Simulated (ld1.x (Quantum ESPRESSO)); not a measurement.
# Te: generating and testing a TM potential

Task: generate the file, and judge it by its errors in other configurations, its logarithmic derivatives, its ghosts and its cutoff.

Method: ld1.x (Quantum ESPRESSO) 7.5, PBE, scalar-relativistic.

## 1. Settings

Typed settings, in words:

```
element                 : tellurium (Te, Z = 52)
type                    : norm-conserving Troullier–Martins (Kleinman–Bylander form)
frozen core             : [Kr] 4d10
valence charge          : 6
reference configuration : 5s2 5p4
partial waves           : 5s (bound): rc 1.85 bohr; 5p (bound): rc 1.75 bohr; 5d channel at 0.15 Ry: rc 1.70 bohr
local potential         : the d channel
core correction         : a·sin(br)/r model core inside 1.60 bohr
```

The nodes and maxima of the atom's own shells, from an earlier all-electron run, set the scale for the radii.

All-electron outer shells of the reference configuration (PBE, scalar-relativistic, ld1.x):

```
shell  level (eV)  outermost node (bohr)  outermost maximum (bohr)
   4p     -114.41                   0.38                      0.74
   4d      -41.65                   0.36                      0.81
   5s      -15.11                   0.91                      1.80
   5p       -5.95                   1.00                      2.17
```

## 2. The generation run

Contents of Te.in:

```
 &input
   title='Te', zed=52., rel=1, dft='PBE', iswitch=3,
   config='[Kr] 4d10 5s2 5p4 5d-2',
   nld=3, rlderiv=2.00, eminld=-3.0, emaxld=5.0, deld=0.02
 /
 &inputp
   pseudotype=2, tm=.true., lloc=2,
   nlcc=.true., rcore=1.60,
   file_pseudopw='Te.UPF', file_wfcaegen='ae.wfc', file_wfcncgen='nc.wfc', file_beta='beta', file_chi='chi'
 /
3
5S  1  0   2.00   0.00  1.85  1.85  0.0
5P  2  1   4.00   0.00  1.75  1.75  0.0
5D  3  2  -2.00   0.15  1.70  1.70  0.0
 &test
   configts(1)='5s2 5p4'
 /
```

Run with:

```bash
$ ld1.x < Te.in > Te.out
```

The output, Te.out (without the banner and most projector matrices):

```text
     Program LD1 v.7.5
     --------------------------- All-electron run ----------------------------

     Te
     scalar relativistic calculation

     atomic number is 52.00
     dft =PBE   lsd =0 sic =0 latt =0  beta=0.20 tr2=1.0E-14
     Exchange-correlation= PBE
                           (   1   4   3   4   0   0   0)
     mesh =1245 r(mesh) =  99.36066 a.u. xmin = -7.00 dx = 0.01250
     1 Ry =  13.60569312 eV, c = 137.03599908

     n l     nl                  e(Ry)          e(Ha)          e(eV)
     1 0     1S 1( 2.00)     -2324.7109     -1162.3555    -31629.3034
     2 0     2S 1( 2.00)      -356.4935      -178.2468     -4850.3414
     2 1     2P 1( 6.00)      -320.0125      -160.0062     -4353.9918
     3 0     3S 1( 2.00)       -70.9437       -35.4718      -965.2379
     3 1     3P 1( 6.00)       -59.0864       -29.5432      -803.9118
     4 0     4S 1( 2.00)       -12.0823        -6.0411      -164.3877
     4 1     4P 1( 6.00)        -8.4089        -4.2045      -114.4091
     3 2     3D 1(10.00)       -41.1631       -20.5816      -560.0531
     4 2     4D 1(10.00)        -3.0615        -1.5307       -41.6533
     5 0     5S 1( 2.00)        -1.1104        -0.5552       -15.1083
     5 1     5P 1( 4.00)        -0.4375        -0.2188        -5.9531

     final scf error:  2.9E-15 reached in  25 iterations

     Etot =  -13588.969734 Ry,   -6794.484867 Ha, -184887.352059 eV

     Ekin =   14238.138353 Ry,    7119.069177 Ha,  193719.741078 eV
     Encl =  -32872.472217 Ry,  -16436.236108 Ha, -447252.769178 eV
     Eh   =    5396.402958 Ry,    2698.201479 Ha,   73421.802621 eV
     Exc  =    -351.038829 Ry,    -175.519414 Ha,   -4776.126579 eV

     normalization and overlap integrals

     s(1S/1S) =  1.000000  <r> =   0.0278  <r2> =    0.0010  r(max) =   0.0178
     s(2S/2S) =  1.000000  <r> =   0.1198  <r2> =    0.0169  r(max) =   0.1014
     s(2P/2P) =  1.000000  <r> =   0.1048  <r2> =    0.0134  r(max) =   0.0810
     s(3S/3S) =  1.000000  <r> =   0.3221  <r2> =    0.1186  r(max) =   0.2934
     s(3P/3P) =  1.000000  <r> =   0.3202  <r2> =    0.1189  r(max) =   0.2861
     s(4S/4S) =  1.000000  <r> =   0.7646  <r2> =    0.6608  r(max) =   0.7038
     s(4P/4P) =  1.000000  <r> =   0.8211  <r2> =    0.7688  r(max) =   0.7399
     s(3D/3D) =  1.000000  <r> =   0.2968  <r2> =    0.1043  r(max) =   0.2372
     s(4D/4D) =  1.000000  <r> =   0.9718  <r2> =    1.1108  r(max) =   0.8076
     s(5S/5S) =  1.000000  <r> =   2.0856  <r2> =    4.9430  r(max) =   1.7972
     s(5P/5P) =  1.000000  <r> =   2.6718  <r2> =    8.2888  r(max) =   2.1679

     ------------------------ End of All-electron run ------------------------

     --------------------- Generating NC pseudopotential ---------------------

      Generating local pot.: lloc=2, matching radius rcloc =   1.7000

      Computing core charge for nlcc:

       r > 1.61 : true rho core
       r < 1.61 : rho core = a sin(br)/r    a=   4.20  b=   1.70

      Integrated core pseudo-charge :   5.01

      Wfc   5S  rcut= 1.866  Using Troullier-Martins method

      Wfc   5P  rcut= 1.731  Using Troullier-Martins method

     ------------------- End of pseudopotential generation -------------------

     [... the all-electron block is printed once more ...]


     Computing logarithmic derivative in   1.99876
     Computing logarithmic derivative in   1.99876
     Computing the partial wave expansion
     R is outside the sphere for l=    0 j= 0.00
     R is outside the sphere for l=    1 j= 0.00
       no projector for channel:   2

     ---------------------- Testing the pseudopotential ----------------------

     Te
     scalar relativistic calculation

     atomic number is 52.00   valence charge is  6.00
     dft =PBE   lsd =0 sic =0 latt =0  beta=0.20 tr2=1.0E-14
     mesh =1245 r(mesh) =  99.36066 xmin = -7.00 dx = 0.01250

     n l     nl             e AE (Ry)        e PS (Ry)    De AE-PS (Ry)
     1 0     5S   1( 2.00)       -1.11044       -1.11044        0.00001
     2 1     5P   1( 4.00)       -0.43754       -0.43754       -0.00001

     eps = 2.6E-16  iter =  4

     Etot =  -13588.969734 Ry,   -6794.484867 Ha, -184887.352059 eV
     Etotps =   -21.556739 Ry,     -10.778369 Ha,    -293.294373 eV

     Ekin =       4.627614 Ry,       2.313807 Ha,      62.961895 eV
     Encl =     -20.095987 Ry,     -10.047994 Ha,    -273.419839 eV
     Ehrt =      13.134905 Ry,       6.567453 Ha,     178.709491 eV
     Ecxc =      -9.403584 Ry,      -4.701792 Ha,    -127.942274 eV
     (Ecc =      -5.195140 Ry,      -2.597570 Ha,     -70.683481 eV)
     Epseu=      -9.819687 Ry,      -4.909843 Ha,    -133.603647 eV

     ---------------------- End of pseudopotential test ----------------------
```

It took 1.5 s on 1 thread of Neoverse-V1, shared host. This counts the later configuration tests of the new file too.

Partial waves on a coarse radial grid (AE all-electron, PS pseudo):

```
r (bohr)    5p AE   5p PS
   0.093  -0.0862  0.0039
   0.185   0.1610  0.0152
   0.278   0.1687  0.0332
   0.370   0.0041  0.0560
   0.463  -0.1730  0.0823
   0.555  -0.2819  0.1099
   0.648  -0.3110  0.1381
   0.740  -0.2744  0.1656
   0.833  -0.1934  0.1933
   0.925  -0.0899  0.2217
   1.018   0.0235  0.2531
   1.110   0.1344  0.2885
   1.203   0.2390  0.3303
   1.295   0.3317  0.3781
   1.388   0.4133  0.4317
   1.480   0.4816  0.4866
   1.573   0.5386  0.5392
   1.665   0.5840  0.5840
   1.758   0.6196  0.6196
   1.850   0.6458  0.6458
   1.943   0.6642  0.6642
   2.035   0.6754  0.6754
   2.128   0.6804  0.6804
   2.220   0.6804  0.6804
   2.313   0.6757  0.6757
   2.405   0.6675  0.6675
```

## 3. Configuration tests

Contents of Te.test.in:

```
 &input
   title='Te', zed=52., rel=1, dft='PBE', iswitch=2,
   config='[Kr] 4d10 5s2 5p4 5d-2'
 /
 &test
   file_pseudo='Te.UPF', nconf=8,
   configts(1)='5s2 5p4',
   configts(2)='5s2 5p3',
   configts(3)='5s2 5p2',
   configts(4)='5s2 5p1',
   configts(5)='5s2 5p4.3',
   configts(6)='5s1 5p5',
   configts(7)='5s0 5p6',
   configts(8)='5s1 5p4'
 /
```

Run with:

```bash
$ ld1.x < Te.test.in > Te.test.out
```

Te.test.out, the pseudopotential blocks, each with the warnings that came before it:

```text
     ---------------------- Testing the pseudopotential ----------------------

     Te
     scalar relativistic calculation

     atomic number is 52.00   valence charge is  6.00
     dft =PBE   lsd =0 sic =0 latt =0  beta=0.20 tr2=1.0E-14
     mesh =1245 r(mesh) =  99.36066 xmin = -7.00 dx = 0.01250

     n l     nl             e AE (Ry)        e PS (Ry)    De AE-PS (Ry)
     1 0     5S   1( 2.00)       -1.11044       -1.11044        0.00001
     2 1     5P   1( 4.00)       -0.43754       -0.43754       -0.00001

     eps = 5.1E-16  iter =  4

     Etot =  -13588.969734 Ry,   -6794.484867 Ha, -184887.352059 eV
     Etotps =   -21.556739 Ry,     -10.778369 Ha,    -293.294372 eV

     Ekin =       4.627614 Ry,       2.313807 Ha,      62.961897 eV
     Encl =     -20.095987 Ry,     -10.047994 Ha,    -273.419838 eV
     Ehrt =      13.134905 Ry,       6.567453 Ha,     178.709491 eV
     Ecxc =      -9.403584 Ry,      -4.701792 Ha,    -127.942274 eV
     (Ecc =      -5.195140 Ry,      -2.597570 Ha,     -70.683481 eV)
     Epseu=      -9.819687 Ry,      -4.909844 Ha,    -133.603648 eV

     ---------------------- End of pseudopotential test ----------------------

     ---------------------- Testing the pseudopotential ----------------------

     Te
     [...]
     n l     nl             e AE (Ry)        e PS (Ry)    De AE-PS (Ry)
     1 0     5S   1( 2.00)       -1.72300       -1.72383        0.00083
     2 1     5P   1( 3.00)       -1.00564       -1.00605        0.00040

     eps = 5.9E-15  iter =  7

     Etot =  -13588.254684 Ry,   -6794.127342 Ha, -184877.623306 eV
     Etotps =   -20.841384 Ry,     -10.420692 Ha,    -283.561481 eV
     dEtot_ae =       0.715050 Ry
     dEtot_ps =       0.715354 Ry,   Delta E=      -0.000304 Ry

     [...]
     ---------------------- End of pseudopotential test ----------------------

     ---------------------- Testing the pseudopotential ----------------------

     Te
     [...]
     n l     nl             e AE (Ry)        e PS (Ry)    De AE-PS (Ry)
     1 0     5S   1( 2.00)       -2.40445       -2.40793        0.00348
     2 1     5P   1( 2.00)       -1.63930       -1.64148        0.00218

     eps = 3.3E-16  iter =  8

     Etot =  -13586.937253 Ry,   -6793.468626 Ha, -184859.698745 eV
     Etotps =   -19.522483 Ry,      -9.761242 Ha,    -265.616913 eV
     dEtot_ae =       2.032481 Ry
     dEtot_ps =       2.034256 Ry,   Delta E=      -0.001775 Ry

     [...]
     ---------------------- End of pseudopotential test ----------------------

     BEWARE! Errors in PS-KS equations
     Warning: n=1, l=0 expected 0 nodes, found 1
     Warning: n=2, l=1 expected 0 nodes, found 1
     ---------------------- Testing the pseudopotential ----------------------

     Te
     [...]
     n l     nl             e AE (Ry)        e PS (Ry)    De AE-PS (Ry)
     1 0     5S   1( 2.00)       -3.13782       -3.21332        0.07551  !
     2 1     5P   1( 1.00)       -2.32305       -3.94159        1.61854  !

     eps = 2.4E-15  iter = 46

     Etot =  -13584.960316 Ry,   -6792.480158 Ha, -184832.801151 eV
     Etotps =   -15.968515 Ry,      -7.984258 Ha,    -217.262720 eV
     dEtot_ae =       4.009418 Ry
     dEtot_ps =       5.588223 Ry,   Delta E=      -1.578806 Ry

     [...]
     ---------------------- End of pseudopotential test ----------------------

     ---------------------- Testing the pseudopotential ----------------------

     Te
     [...]
     n l     nl             e AE (Ry)        e PS (Ry)    De AE-PS (Ry)
     1 0     5S   1( 2.00)       -0.94445       -0.94441       -0.00004
     2 1     5P   1( 4.30)       -0.28375       -0.28374       -0.00001

     eps = 9.7E-15  iter = 10

     Etot =  -13589.077671 Ry,   -6794.538835 Ha, -184888.820609 eV
     Etotps =   -21.664703 Ry,     -10.832352 Ha,    -294.763301 eV
     dEtot_ae =      -0.107936 Ry
     dEtot_ps =      -0.107964 Ry,   Delta E=       0.000028 Ry

     [...]
     ---------------------- End of pseudopotential test ----------------------

     ---------------------- Testing the pseudopotential ----------------------

     Te
     [...]
     n l     nl             e AE (Ry)        e PS (Ry)    De AE-PS (Ry)
     1 0     5S   1( 1.00)       -1.16552       -1.16679        0.00127
     2 1     5P   1( 5.00)       -0.47804       -0.47826        0.00023

     eps = 9.9E-15  iter =  7

     Etot =  -13588.289507 Ry,   -6794.144754 Ha, -184878.097105 eV
     Etotps =   -20.875926 Ry,     -10.437963 Ha,    -284.031445 eV
     dEtot_ae =       0.680227 Ry
     dEtot_ps =       0.680813 Ry,   Delta E=      -0.000586 Ry

     [...]
     ---------------------- End of pseudopotential test ----------------------

     ---------------------- Testing the pseudopotential ----------------------

     Te
     [...]
     n l     nl             e AE (Ry)        e PS (Ry)    De AE-PS (Ry)
     1 0     5S   1( 0.00)       -1.21726       -1.21987        0.00261
     2 1     5P   1( 6.00)       -0.51619       -0.51670        0.00051

     eps = 4.2E-15  iter =  7

     Etot =  -13587.595200 Ry,   -6793.797600 Ha, -184868.650577 eV
     Etotps =   -20.180001 Ry,     -10.090000 Ha,    -274.562900 eV
     dEtot_ae =       1.374534 Ry
     dEtot_ps =       1.376738 Ry,   Delta E=      -0.002204 Ry

     [...]
     ---------------------- End of pseudopotential test ----------------------

     ---------------------- Testing the pseudopotential ----------------------

     Te
     [...]
     n l     nl             e AE (Ry)        e PS (Ry)    De AE-PS (Ry)
     1 0     5S   1( 1.00)       -1.78038       -1.78295        0.00257
     2 1     5P   1( 4.00)       -1.05093       -1.05199        0.00106

     eps = 1.7E-15  iter =  7

     Etot =  -13587.531278 Ry,   -6793.765639 Ha, -184867.780870 eV
     Etotps =   -20.116954 Ry,     -10.058477 Ha,    -273.705096 eV
     dEtot_ae =       1.438456 Ry
     dEtot_ps =       1.439785 Ry,   Delta E=      -0.001329 Ry

     [...]
     ---------------------- End of pseudopotential test ----------------------
```

1 test gave no usable energy difference (5s2 5p1).

Energies count from the reference configuration 5s2 5p4; the error is all-electron less pseudo.

| valence configuration | charge | ΔE all-electron (eV) | error AE − PS (meV) |
| --- | --- | --- | --- |
| 5s2 5p3 | +1 | 9.729 | -4.1 |
| 5s2 5p2 | +2 | 27.653 | -24 |
| 5s2 5p4.3 | -0.3 | -1.469 | +0.4 |
| 5s1 5p5 | 0 | 9.255 | -8.0 |
| 5s0 5p6 | 0 | 18.701 | -30 |
| 5s1 5p4 | +1 | 19.571 | -18 |

## 4. Scattering by logarithmic derivatives

Taken from the files of the generation run. The phase is arctan(r·u′/u) with u = r·R, unwrapped, with energies in Ry. A pole is an energy at which the radial function vanishes at the test radius. The pseudo phase is shifted by a multiple of π to meet the all-electron one at the reference energy. Levels narrower than the energy grid can be missing from the poles. The last column is the largest difference on the grid between −1 and +1 Ry.

| channel | radius (bohr) | reference (Ry) | poles AE | poles PS | window around the reference with phases within 0.05 rad (Ry) | largest difference near zero (rad) |
| --- | --- | --- | --- | --- | --- | --- |
| s | 2.00 | -1.11 | 2.55 | 1.06, 3.24 | below 0.8 | 0.054 |
| p | 2.00 | -0.44 | 4.50 | 4.21 | the whole range | 0.010 |
| d | 2.00 | 0.15 | -2.82 | 0.37 | -1.2 to 0.3 | 3.074 |

Phases (rad) along the scan:

```
E (Ry)    d AE    d PS    s AE    s PS
 -3.00  -1.397  -1.827   1.049   1.046
 -2.52  -1.685  -1.841   0.911   0.906
 -2.04  -1.761  -1.856   0.658   0.654
 -1.56  -1.809  -1.875   0.173   0.171
 -1.08  -1.850  -1.896  -0.496  -0.496
 -0.60  -1.895  -1.923  -0.959  -0.961
 -0.12  -1.948  -1.956  -1.199  -1.208
  0.36  -2.018  -2.433  -1.333  -1.353
  0.84  -2.118  -5.168  -1.417  -1.472
  1.32  -2.275  -5.232  -1.476  -3.985
  1.80  -2.545  -5.313  -1.519  -4.588
  2.28  -3.008  -5.423  -1.554  -4.648
  2.76  -3.584  -5.577  -1.583  -4.684
  3.24  -4.004  -5.798  -1.609  -4.712
  3.72  -4.244  -6.101  -1.633  -4.736
  4.20  -4.386  -6.460  -1.655  -4.756
  4.68  -4.477  -6.796  -1.679  -4.775
```

## 5. Plane-wave convergence, by spherical Bessel functions

This step uses the generator's waves and projectors in a separate script. Basis: spherical Bessel functions vanishing at 20 bohr, q² up to the cutoff; potential fixed at the reference.

All-electron valence levels (Ry): 5s -1.1104, 5p -0.4375. The lowest levels of each channel (Ry) by cutoff; the last column sums, over occupied levels, occupation times the distance from the level at 400 Ry. A positive value at high cutoff is not a bound level.

```
cutoff (Ry)      s #1     s #2      p #1     p #2    d #1    f #1  Σ f·Δε (mRy)
          8   -6.9463  -1.0509   -0.4230   0.0260  0.0574  0.1128         178.4
         12  -16.3122  -1.0920   -0.4365   0.0253  0.0568  0.1128          42.3
         21  -34.5015  -1.1002   -0.4458   0.0249  0.0566  0.1128          53.2
         30  -42.5109  -1.1085   -2.9544  -0.4313  0.0566  0.1128          30.2
         35  -45.4164  -1.1102   -8.0062  -0.4364  0.0565  0.1128           6.6
         40  -47.4975  -1.1105  -11.0838  -0.4365  0.0565  0.1128           5.3
         50  -49.9594  -1.1105  -17.3207  -0.4368  0.0565  0.1128           4.1
         70  -52.2184  -1.1107  -23.9497  -0.4376  0.0564  0.1128           0.5
         90  -52.8240  -1.1107  -27.2129  -0.4376  0.0564  0.1128           0.4
        400  -52.9049  -1.1107  -28.7982  -0.4377  0.0563  0.1128           0.0
```

The sum stays within 10 mRy from 35 Ry and within 1 mRy from 70 Ry. The sum leaves out empty levels, which can need more. Ghost test: ghost states, bound below the all-electron valence or empty levels of the same l: s at -719.8 eV, p at -391.8 eV.

## 6. Summary of results

| quantity | value |
| --- | --- |
| cutoffs for 10 and 1 mRy, occupied levels | 35 Ry and 70 Ry |
| bound ghosts | s at -719.81 eV, p at -391.82 eV |
| largest test error (AE − PS) | -30 meV, for 5s0 5p6 (1 test unsolved) |
| largest phase difference near zero energy, channels read | 3.074 rad |

In words: A bound ghost (s, p) makes it unfit for use: electrons can fall into a state that the atom doesn't have. The worst unpolarised test, 5s0 5p6, is off by 30 meV on 18.7 eV; by total energies transferability rates as fair where solved. Of the tests 1 gave no usable energy difference, which is a warning in itself. The potential is soft on the atom at that tolerance: the looser tolerance needs 35 Ry. The slowest occupied level is 5p: taken alone it needs 50 Ry to come within 1 mRy, against 35 Ry for 5s. Of the channels read, d scatters worst near zero energy, by up to 3.07 rad. A step near π is an extra or missing state, not a misfit of shape. The pseudo curves have poles with no partner nearby in the atom's: s at 1.06 Ry, d at 0.37 Ry. At positive energy that is a spurious or a displaced resonance. These are tests on the free atom; a crystal test is still owed.
